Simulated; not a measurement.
# Be3BAs: a trial structure relaxed, part 3 of 3

The task: take a trial cell of Be3BAs to zero force and stress.

DFT PBE, scalar-relativistic, plane waves, PAW. Earlier steps stand in the parts before.

### 4 Full relaxation

The end of the coarse run is made exact in the group found at a tolerance of 0.06 Å and reduced to its primitive cell.

input.yaml reads:

```yaml
crystal:
  lattice:
    - [3.664860469, 0.0, 0.0]
    - [0.0, 3.664860469, 0.0]
    - [0.0, 0.0, 4.0606166069]
  atoms:
    - { symbol: Be, position: [0.0, 0.5, 0.638394026] }
    - { symbol: Be, position: [0.5, 0.0, 0.361605974] }
    - { symbol: Be, position: [0.5, 0.5, 0.0] }
    - { symbol: B, position: [0.5, 0.5, 0.5] }
    - { symbol: As, position: [0.0, 0.0, 0.0] }
basis:
  ecutwfc: 420
kpoints:
  mp_grid: { grid: [10, 10, 10] }
hamiltonian:
  xc: pbe
scf:
  occupations: { method: gaussian, width: 0.1 }
output:
  forces: true
  stress: true
  eigenvalues: true
  write_density: true
  write_potential: true
  elf: true
  volumetric_format: npy
relax:
  adjacent_minimum: "off"
  f_tol: 0.01
  max_steps: 80
  cell: { stress_tol: 0.05 }
```

On the command line:

```console
dft run input.yaml --threads 1 --pin off --max-ram 2048MiB --backend cpu --events-out ev --progress --plain --runs-dir out
```

What it wrote:

```text
Warning: RAYON_NUM_THREADS=1 ignored (pool sized by the plan → 1); use --threads N
Engine: dft, aarch64-unknown-linux-gnu
Pseudopotentials: kind: paw
Pseudopotential: Be, paw, valence charge 2, recommended cutoff 420 eV (normal), Be.paw
Pseudopotential: B, paw, valence charge 3, recommended cutoff 420 eV (normal), B.paw
Pseudopotential: As, paw, valence charge 15, recommended cutoff 420 eV (normal), As.paw
Functional definition: PBE
  parameter kappa = 0.804
  parameter beta = 0.06672455060314922
  exchange = pbe_x(kappa = kappa, mu = beta*pi^2/3)
  correlation = pbe_c(beta = beta)
Crystal: 5 atoms, lattice volume = 54.539 Å³
Basis set: ecut = 420 eV, 1061 PW (Γ), exchange–correlation on 50×50×60 points (8 copies of the dense FFT grid, shifted against one another)
Bands: 17, of which v1, the nominal top of the filled ones, is band 12 counted from 1 (11 counted from 0)
Symmetry: 8 space group operations
Space group: P-4m2 (ITA 115), of the structure as read, at distance tolerance 3.8e-5 Å
k-points: 126 of 1000 (time reversal used)
Non-local potential: Be, projectors of the file, l = 0: 2, l = 1: 2, l = 2: 1
Non-local potential: B, projectors of the file, l = 0: 2, l = 1: 2, l = 2: 1
Non-local potential: As, projectors of the file, l = 0: 2, l = 1: 2, l = 2: 3, l = 3: 1
PAW form: soft (Blöchl's): semilocal exchange-correlation on the pseudo side does not see the compensation charge
PAW one-centre angular grid: Be, 110 points (default); XC on 64 Gauss nodes
PAW one-centre angular grid: B, 110 points (default); XC on 64 Gauss nodes
PAW one-centre angular grid: As, 590 points (default); XC on 64 Gauss nodes
Initial density: superposition of atomic densities (neutral atoms: chi_scale 0, normalization atom), corrected by the library's trained network
Initial wavefunctions: pseudopotential atomic-orbital guess
Functional: x = pbe(κ = 0.804, μ = 0.2195149727645171), c = pbe(β = 0.06672455060314922)
SCF iter   1: F=—  HF=-5288.593647 eV  |F-HF|=—  |Δ(HF+E_count)|=         —  Δρ=2.42e-3  dr2=5.98e-3  ethr=1.77e-3  ⟨swp⟩=5.2  Hψ=11473  notcnv=0
preconditioner: auto → Kerker (q_TF=auto, 2.379 Å⁻¹)  [metal: Δε(μ)=0.018 eV  Ē_g=9.042 eV  σ=0.100 eV  W_gap=0.10  n_scr=14 (ndim 8)  ℏωp=18.8 eV  f_vac=0.000  D(μ)=1.98/eV (n_scr^D=18)]
SCF iter   2: F=—  HF=-5288.592510 eV  |F-HF|=—  |Δ(HF+E_count)|=   1.14e-3  Δρ=1.35e-3  dr2=1.48e-3  ethr=2.49e-5  ⟨swp⟩=1.0  Hψ=3153  notcnv=0
SCF iter   3: F=—  HF=-5288.592289 eV  |F-HF|=—  |Δ(HF+E_count)|=   2.21e-4  Δρ=3.56e-4  dr2=8.29e-5  ethr=6.16e-6  ⟨swp⟩=2.0  Hψ=3529  notcnv=0
SCF iter   4: F=—  HF=-5288.592224 eV  |F-HF|=—  |Δ(HF+E_count)|=   6.53e-5  Δρ=1.80e-4  dr2=1.53e-5  ethr=3.45e-7  ⟨swp⟩=2.0  Hψ=3552  notcnv=0
SCF iter   5: F=—  HF=-5288.592203 eV  |F-HF|=—  |Δ(HF+E_count)|=   2.07e-5  Δρ=3.13e-5  dr2=6.46e-7  ethr=6.37e-8  ⟨swp⟩=2.6  Hψ=3601  notcnv=0
SCF iter   6: F=-5288.592203 eV  HF=-5288.592203 eV  |F-HF|=2.15e-9  |Δ(HF+E_count)|=   3.83e-7  Δρ=8.60e-6  dr2=4.04e-8  ethr=4.17e-10  ⟨swp⟩=9.5  Hψ=14861  notcnv=0
SCF 1 converged in 6 iterations: F = -5288.592203 eV  dr2 = 4.04e-8
  Residual-converged pass: ⟨swp⟩=1.0  Hψ=2649  notcnv=0  max |occ|·‖R‖ = 7.1e-9 eV (tolerance 1.0e-8 eV)  dr2=4.04e-8  dr2_onsite=6.68e-10  max |Δocc| = 6.0e-11
relax step   1: F+E_penalty+E_count = -5288.59220268 eV  Δ(F+E_penalty+E_count) = +0.000e0 eV  max|allowed force component| = 1.297e-2 eV/Å  Δτ_max = 0.0000 Å  P = -0.104 GPa  Ω = 54.539 Å³  (6 SCF iters, dr2 threshold 1.00e-7 eV, accepted)
Crystal: 5 atoms, lattice volume = 54.508 Å³
Initial density: handed on by an earlier stage of this run
Initial wavefunctions: those handed on with the density
iter 1 solved again at ethr=5.20e-7 eV; its pass at ethr=3.10e-3 eV (dr2=1.25e-4 eV) is discarded
SCF iter   1: F=—  HF=-5288.592987 eV  |F-HF|=—  |Δ(HF+E_count)|=         —  Δρ=4.66e-4  dr2=1.36e-4  ethr=5.20e-7  ⟨swp⟩=2.0  Hψ=12200  notcnv=0
preconditioner: auto → Kerker (q_TF=auto, 2.380 Å⁻¹)  [metal: Δε(μ)=0.014 eV  Ē_g=9.047 eV  σ=0.100 eV  W_gap=0.08  n_scr=14 (ndim 8)  ℏωp=18.8 eV  f_vac=0.000  D(μ)=1.95/eV (n_scr^D=18)]
SCF iter   2: F=—  HF=-5288.592944 eV  |F-HF|=—  |Δ(HF+E_count)|=   4.29e-5  Δρ=2.67e-4  dr2=4.32e-5  ethr=5.20e-7  ⟨swp⟩=1.0  Hψ=2142  notcnv=0
SCF iter   3: F=-5288.592931 eV  HF=-5288.592931 eV  |F-HF|=4.75e-7  |Δ(HF+E_count)|=   1.25e-5  Δρ=2.97e-5  dr2=4.94e-7  ethr=2.08e-9  ⟨swp⟩=7.1  Hψ=13954  notcnv=0
SCF 2 converged in 3 iterations: F = -5288.592931 eV  dr2 = 4.94e-7
relax step   2: F+E_penalty+E_count = -5288.59293099 eV  Δ(F+E_penalty+E_count) = -7.283e-4 eV  max|allowed force component| = 6.219e-3 eV/Å  Δτ_max = 0.0001 Å  P = -0.035 GPa  Ω = 54.508 Å³  energy of the carried Pulay correction = +1.165e-5 eV  (3 SCF iters, dr2 threshold 5.00e-7 eV, accepted)
Crystal: 5 atoms, lattice volume = 54.605 Å³
iter 1 solved again at ethr=2.96e-6 eV; its pass at ethr=3.10e-3 eV (dr2=7.12e-4 eV) is discarded
SCF iter   1: F=—  HF=-5288.593693 eV  |F-HF|=—  |Δ(HF+E_count)|=         —  Δρ=1.12e-3  dr2=7.69e-4  ethr=2.96e-6  ⟨swp⟩=2.0  Hψ=12699  notcnv=0
preconditioner: auto → Kerker (q_TF=auto, 2.379 Å⁻¹)  [metal: Δε(μ)=0.027 eV  Ē_g=9.044 eV  σ=0.100 eV  W_gap=0.15  n_scr=14 (ndim 8)  ℏωp=18.8 eV  f_vac=0.000  D(μ)=1.75/eV (n_scr^D=14)]
SCF iter   2: F=—  HF=-5288.593535 eV  |F-HF|=—  |Δ(HF+E_count)|=   1.58e-4  Δρ=6.53e-4  dr2=2.54e-4  ethr=2.96e-6  ⟨swp⟩=1.0  Hψ=2142  notcnv=0
SCF iter   3: F=—  HF=-5288.593456 eV  |F-HF|=—  |Δ(HF+E_count)|=   7.84e-5  Δρ=6.90e-5  dr2=2.57e-6  ethr=1.06e-6  ⟨swp⟩=2.2  Hψ=2765  notcnv=0
SCF iter   4: F=-5288.593456 eV  HF=-5288.593456 eV  |F-HF|=1.31e-9  |Δ(HF+E_count)|=   4.06e-7  Δρ=1.92e-5  dr2=1.68e-7  ethr=1.73e-9  ⟨swp⟩=8.9  Hψ=14971  notcnv=0
SCF 3 converged in 4 iterations: F = -5288.593456 eV  dr2 = 1.68e-7
  Residual-converged pass: ⟨swp⟩=1.0  Hψ=2648  notcnv=0  max |occ|·‖R‖ = 7.1e-9 eV (tolerance 1.0e-8 eV)  dr2=1.68e-7  dr2_onsite=7.12e-9  max |Δocc| = 9.1e-11
relax step   3: F+E_penalty+E_count = -5288.59345585 eV  Δ(F+E_penalty+E_count) = -5.249e-4 eV  max|allowed force component| = 9.147e-4 eV/Å  Δτ_max = 0.0038 Å  P = -0.169 GPa  Ω = 54.605 Å³  energy of the carried Pulay correction = -2.491e-5 eV  (4 SCF iters, dr2 threshold 4.15e-7 eV, accepted)
Crystal: 5 atoms, lattice volume = 54.488 Å³
Basis set: ecut = 420 eV, 1045 PW (Γ), exchange–correlation on 50×50×60 points (8 copies of the dense FFT grid, shifted against one another)
iter 1 solved again at ethr=7.13e-7 eV; its pass at ethr=3.10e-3 eV (dr2=1.71e-4 eV) is discarded
SCF iter   1: F=—  HF=-5288.593635 eV  |F-HF|=—  |Δ(HF+E_count)|=         —  Δρ=3.71e-4  dr2=1.75e-4  ethr=7.13e-7  ⟨swp⟩=2.0  Hψ=12158  notcnv=0
preconditioner: auto → Kerker (q_TF=auto, 2.380 Å⁻¹)  [metal: Δε(μ)=0.013 eV  Ē_g=9.054 eV  σ=0.100 eV  W_gap=0.07  n_scr=14 (ndim 8)  ℏωp=18.8 eV  f_vac=0.000  D(μ)=1.81/eV (n_scr^D=18)]
SCF iter   2: F=—  HF=-5288.593591 eV  |F-HF|=—  |Δ(HF+E_count)|=   4.35e-5  Δρ=1.75e-4  dr2=3.73e-5  ethr=7.13e-7  ⟨swp⟩=1.6  Hψ=2270  notcnv=0
SCF iter   3: F=—  HF=-5288.593581 eV  |F-HF|=—  |Δ(HF+E_count)|=   1.06e-5  Δρ=4.26e-5  dr2=1.38e-6  ethr=1.55e-7  ⟨swp⟩=2.3  Hψ=2737  notcnv=0
SCF iter   4: F=-5288.593580 eV  HF=-5288.593580 eV  |F-HF|=1.40e-7  |Δ(HF+E_count)|=   3.98e-7  Δρ=1.76e-5  dr2=1.78e-7  ethr=7.48e-10  ⟨swp⟩=8.8  Hψ=16019  notcnv=0
SCF 4 converged in 4 iterations: F = -5288.593580 eV  dr2 = 1.78e-7
  Residual-converged pass: ⟨swp⟩=1.0  Hψ=2649  notcnv=0  max |occ|·‖R‖ = 7.0e-9 eV (tolerance 1.0e-8 eV)  dr2=1.78e-7  dr2_onsite=1.27e-7  max |Δocc| = 8.4e-11
relax step   4: F+E_penalty+E_count = -5288.59358034 eV  Δ(F+E_penalty+E_count) = -1.245e-4 eV  max|allowed force component| = 1.621e-3 eV/Å  Δτ_max = 0.0018 Å  P = +0.041 GPa  Ω = 54.488 Å³  energy of the carried Pulay correction = +1.940e-5 eV  (4 SCF iters, dr2 threshold 1.79e-7 eV, accepted)
Initial wavefunctions: pseudopotential atomic-orbital guess (no wavefunctions were taken with the density)
iter 1 solved again at ethr=9.46e-8 eV; its pass at ethr=3.10e-3 eV (dr2=2.27e-5 eV) is discarded
SCF iter   1: F=—  HF=-5288.593568 eV  |F-HF|=—  |Δ(HF+E_count)|=         —  Δρ=2.19e-5  dr2=1.84e-7  ethr=9.46e-8  ⟨swp⟩=2.3  Hψ=16139  notcnv=0
preconditioner: auto → Kerker (q_TF=auto, 2.380 Å⁻¹)  [metal: Δε(μ)=0.013 eV  Ē_g=9.054 eV  σ=0.100 eV  W_gap=0.08  n_scr=14 (ndim 8)  ℏωp=18.8 eV  f_vac=0.000  D(μ)=1.81/eV (n_scr^D=18)]
SCF iter   2: F=—  HF=-5288.593562 eV  |F-HF|=—  |Δ(HF+E_count)|=   5.47e-6  Δρ=1.33e-5  dr2=8.50e-8  ethr=7.66e-10  ⟨swp⟩=2.0  Hψ=3668  notcnv=0
SCF iter   3: F=—  HF=-5288.593563 eV  |F-HF|=—  |Δ(HF+E_count)|=   3.55e-8  Δρ=7.05e-6  dr2=2.87e-8  ethr=3.54e-10  ⟨swp⟩=1.0  Hψ=2142  notcnv=0
SCF iter   4: F=—  HF=-5288.593563 eV  |F-HF|=—  |Δ(HF+E_count)|=   4.32e-9  Δρ=1.10e-6  dr2=2.97e-10  ethr=1.20e-10  ⟨swp⟩=2.2  Hψ=3032  notcnv=0
SCF iter   5: F=-5288.593563 eV  HF=-5288.593563 eV  |F-HF|=0.00e0  |Δ(HF+E_count)|=  7.65e-10  Δρ=1.93e-7  dr2=1.87e-11  ethr=1.00e-12  ⟨swp⟩=5.2  Hψ=8237  notcnv=0
SCF 5 converged in 5 iterations: F = -5288.593563 eV  dr2 = 1.87e-11
relax step   5: F+E_penalty+E_count = -5288.59356251 eV  Δ(F+E_penalty+E_count) = +1.783e-5 eV  max|allowed force component| = 1.560e-3 eV/Å  Δτ_max = 0.0000 Å  P = +0.040 GPa  Ω = 54.488 Å³  stress off target by 4.19e-2 GPa  SCF on the basis re-selected at this cell (its energy is not comparable with the rows above)  (5 SCF iters)
basis re-selected at this cell: Δ(F+E_penalty+E_count) = +1.783e-5 eV, ΔP = -0.001 GPa vs the last step (what re-selecting the basis moved, of the pressure what is left beyond the Pulay correction that the steps carried, after the strain that the cell walked since its last selection, with what the two solves' SCF thresholds leave and, on support functions, any second-order correction that the steps lacked; it is no measure of the basis error at this ecutwfc). This SCF's stress stands 4.19e-2 GPa from its target on what of the cell is left free (relax.cell.stress_tol is 5.00e-2 GPa) and its largest allowed force component is 1.56e-3 eV/Å (relax.f_tol is 1.00e-2 eV/Å): within both
SCF converged after 5 iterations
Free energy (F): -5288.593563 eV
Harris-Foulkes:  -5288.593563 eV  (|F-HF|=0.00e0)
Internal energy: -5288.584512 eV  (E = F + TS)
E sigma→0 (E₀):  -5288.589037 eV
Entropy (-TS):   -0.009051 eV (-1.810 meV/atom)
Fermi energy:    8.491891 eV
--- Per-component energies (eV) ---
  E_band       = -222.521458
  E_kinetic    = 209.006381
  E_local      = -2001.413075  (includes V_loc(G=0)·N_el)
  E_nonlocal   = -644.519351
  E_hartree    = 1083.353315
  E_xc         = -168.946362
  E_vxc        = -177.624947  (∫ρ·V_xc dr)
  E_paw        = -2092.264785  (= ΣΔE_a)
  E_vpaw       = 225.323042  (= ΣTr[D̂ρ^β])
  E_aug_tail   = 0.000004  (compensation charges beyond the density's cutoff)
  E_ewald      = -1673.800639
  E_smearing   = -0.009051  (= −TS)
  E_closure    = -0.000000  (closes the sum)
  Σ components = -5288.593563   (vs F -5288.593563, Δ=0.00e0)
--- Forces (eV/Å), atoms counted from 1 ---
  atom   1  Be    -0.00000000    -0.00000000     0.00155950
  atom   2  Be    -0.00000000    -0.00000000    -0.00155950
  atom   3  Be     0.00000000    -0.00000000     0.00000000
  atom   4  B     -0.00000000    -0.00000000     0.00000000
  atom   5  As     0.00000000     0.00000000    -0.00000000
  max |Σ_I F_I| component: 1.98e-16 eV/Å
--- Stress (GPa, compression-positive) ---
        0.039653      -0.000000       0.000000
       -0.000000       0.039653      -0.000000
        0.000000      -0.000000       0.041947
  P = ⅓ Tr σ = 0.0404 GPa (0.404 kbar)
--- Band table (eV; the first three rows and the last of 126) ---
  k-point 0: bands = ["-27.0811", "-27.0798", "-27.0798", "-27.0782", "-27.0720", "-4.6462", "2.1876", "3.6298", "4.5936", "4.5936", "8.8521", "9.9463", "9.9702", "9.9702", "10.8932", "14.1975", "14.1975"]
  k-point 1: bands = ["-27.0810", "-27.0798", "-27.0798", "-27.0782", "-27.0720", "-4.5932", "1.6528", "4.1307", "4.6730", "4.6730", "9.0284", "9.7012", "9.7012", "9.7468", "10.9819", "14.2714", "14.2714"]
  k-point 2: bands = ["-27.0808", "-27.0799", "-27.0799", "-27.0782", "-27.0720", "-4.4421", "0.7814", "4.9098", "4.9098", "4.9128", "9.0304", "9.0304", "9.2327", "9.4854", "11.3165", "14.4995", "14.4995"]
  k-point 125: bands = ["-27.0810", "-27.0810", "-27.0777", "-27.0746", "-27.0714", "-1.7286", "1.2312", "2.8807", "2.8807", "4.1900", "4.3311", "5.3102", "5.3102", "16.2927", "17.3312", "17.3982", "17.3982"]
--- Relaxed structure (4 steps of the walk, 4 accepted, 1 SCFs on fresh bases) ---
  F+E_penalty+E_count = -5288.59356251 eV   max|allowed force component| = 1.560e-3 eV/Å   (the final SCF, on the basis selected at the relaxed cell)
  cell:  # Å, volume = 54.4878 Å³
    - [3.648719365560922, 9.306055594157221e-35, 1.1841955743565062e-32]
    - [9.306055594157221e-35, 3.648719365560922, 0.0]
    - [1.3120729303949697e-32, 0.0, 4.092780598839618]
  atoms:
    - { symbol: Be, position: [1.0155528836665057e-33, 0.49999999999999994, 0.6389100931741033] }
    - { symbol: Be, position: [0.49999999999999994, 2.6727647100921956e-51, 0.3610899068258965] }
    - { symbol: Be, position: [0.49999999999999994, 0.49999999999999994, -2.1360345532610482e-20] }
    - { symbol: B, position: [0.49999999999999994, 0.49999999999999994, 0.49999999999999994] }
    - { symbol: As, position: [4.3748914652127614e-34, 2.0570639612112602e-84, -2.1360345532610482e-20] }
```

Run time: 74 s. Hardware: 1 thread of Arm Neoverse V2, shared host; peak memory 0.43 GiB.

The steps of the relaxation:

| step | energy from step 1 (eV/cell) | largest force component (eV/Å) | pressure (GPa) | volume (Å³) |
| --- | --- | --- | --- | --- |
| 1 | 0.0000 | 0.0130 | -0.10 | 54.54 |
| 2 | -0.0007 | 0.0062 | -0.04 | 54.51 |
| 3 | -0.0013 | 0.0009 | -0.17 | 54.60 |
| 4 | -0.0014 | 0.0016 | 0.04 | 54.49 |
| 5 | -0.0014 | 0.0016 | 0.04 | 54.49 |

Step 1 is the start. Step 5 repeats the geometry before it on a plane-wave basis chosen anew for that cell, so its energy need not be comparable with the rows above.

|  | before | after | change |
| --- | --- | --- | --- |
| a (Å) | 3.665 | 3.649 | -0.4 % |
| b (Å) | 3.665 | 3.649 | -0.4 % |
| c (Å) | 4.061 | 4.093 | +0.8 % |
| volume (Å³/atom) | 10.91 | 10.90 | -0.1 % |
| shortest distance (Å) | 1.917 | 1.911 | -0.3 % |
| space group (0.01 Å) | P-4m2 | P-4m2 | same |

Forces and stress were held to the start's 8 operations: a distortion of lower symmetry was not tested.

Density in a lattice plane of the grid's cell (edges 3.65 and 4.09 Å, at 0.500 of the third edge), which holds Be and B.

Ten even steps from ' ' (0.06 e/Å³) to '@' (0.72 e/Å³):
```
............::::....      ....::::..........
......::::::::::::::::::::::::::::::::::....
::::::::::::::::--------------::::::::::::::
::::::::::::--------======--------::::::::::
....::::------======++++++======------::::..
  ..::----====++++**********++++====----::..
    ::--==++++**##%%%%%%%%%%##**++++==--::  
  ..::--==++**##@@@@%%%%%%@@@@##**++==--::..
....::--==**##%%@@@@##**##@@@@%%##**==--::..
....::--==++##%%@@%%**==**%%@@%%##++==--::..
....::::--==**##@@%%##**##%%@@##**==--::::..
........::--==**##%%%%%%%%%%##**==--::......
      ....::--==**##%%%%%%##**==--::....    
        ....::--==++******++==--::....      
          ....::--====++====--::....        
          ....::::--======--::::....        
          ......::::------::::......        
          ......::::::::::::::......        
        ............      ............      
..................          ................
```
Columns run along the first of these edges and rows up along the second, over one cell in 22 and 20 even steps from the bottom left corner. Atoms in the plane (fractional): Be at (0.00, 0.64), Be at (0.50, 1.00), B at (0.50, 0.50).

ELF in the same plane.

Ten even steps from ' ' (0.00) to '@' (0.85):
```
--------======--..          ..--======------
----======++++++--::......::--++++++======--
----====++**********++++++**********++====--
::::--==++**####%%%%%%%%%%%%%%####**++==--::
    ..--++##%%%%%%%%%%%%%%%%%%%%%%##++--..  
      --**%%@@@@@@%%%%%%%%%%@@@@@@%%**--    
      --##@@@@@@@@%%##**##%%@@@@@@@@##--    
    ..++%%@@@@@@%%**------**%%@@@@@@%%++..  
    --**@@@@@@@@##--..  ..--##@@@@@@@@**--  
....==##@@@@@@%%++::      ::++%%@@@@@@##==..
::--++##%%@@@@%%++::..  ..::++%%@@@@%%##++--
::--==**##%%%%##**++------++**##%%%%##**==--
..::--==++**########******########**++==--::
......::--==**####%%%%%%%%%%####**==--::....
    ....::--==**##%%%%%%%%%%##**==--::....  
      ....::--++**##%%%%%%##**++--::....    
      ....::--====++++++++++====--::....    
........::::::::::..........::::::::::......
....::::::::::..              ..::::::::::..
::::::--------::              ::--------::::
```
Columns run along the first of these edges and rows up along the second, over one cell in 22 and 20 even steps from the bottom left corner. Atoms in the plane (fractional): Be at (0.00, 0.64), Be at (0.50, 1.00), B at (0.50, 0.50).

Both are smooth fields of the valence electrons: close to the nuclei they are not physical.

Outside the cores ELF peaks at 0.86 on the B–Be line, 0.9 Å from B; 0.74 on the Be–As line, 1.1 Å from Be.

### 5 Outcome

What follows sums up all 3 parts. Changes of volume or cell count from the first structure of part 1.

| quantity | value |
| --- | --- |
| symmetry at the end (tolerance 0.05 Å) | space group P-4m2 (No. 115) |
| conventional cell | a = 3.649 Å, b = 3.649 Å, c = 4.093 Å, α = 90.00°, β = 90.00°, γ = 90.00° |
| volume | 10.90 Å³/atom |
| energy over the elements | +0.35 eV/atom |
| gap on the mesh | none (metal) |

What this shows: The space group P-4m2 (No. 115) is kept, and the volume per atom grows by 13.0 % from the first guess. The formation energy is positive, so the separate elements lie lower. No finished test with a distortion of lower symmetry is shown, so the end may be a saddle point.
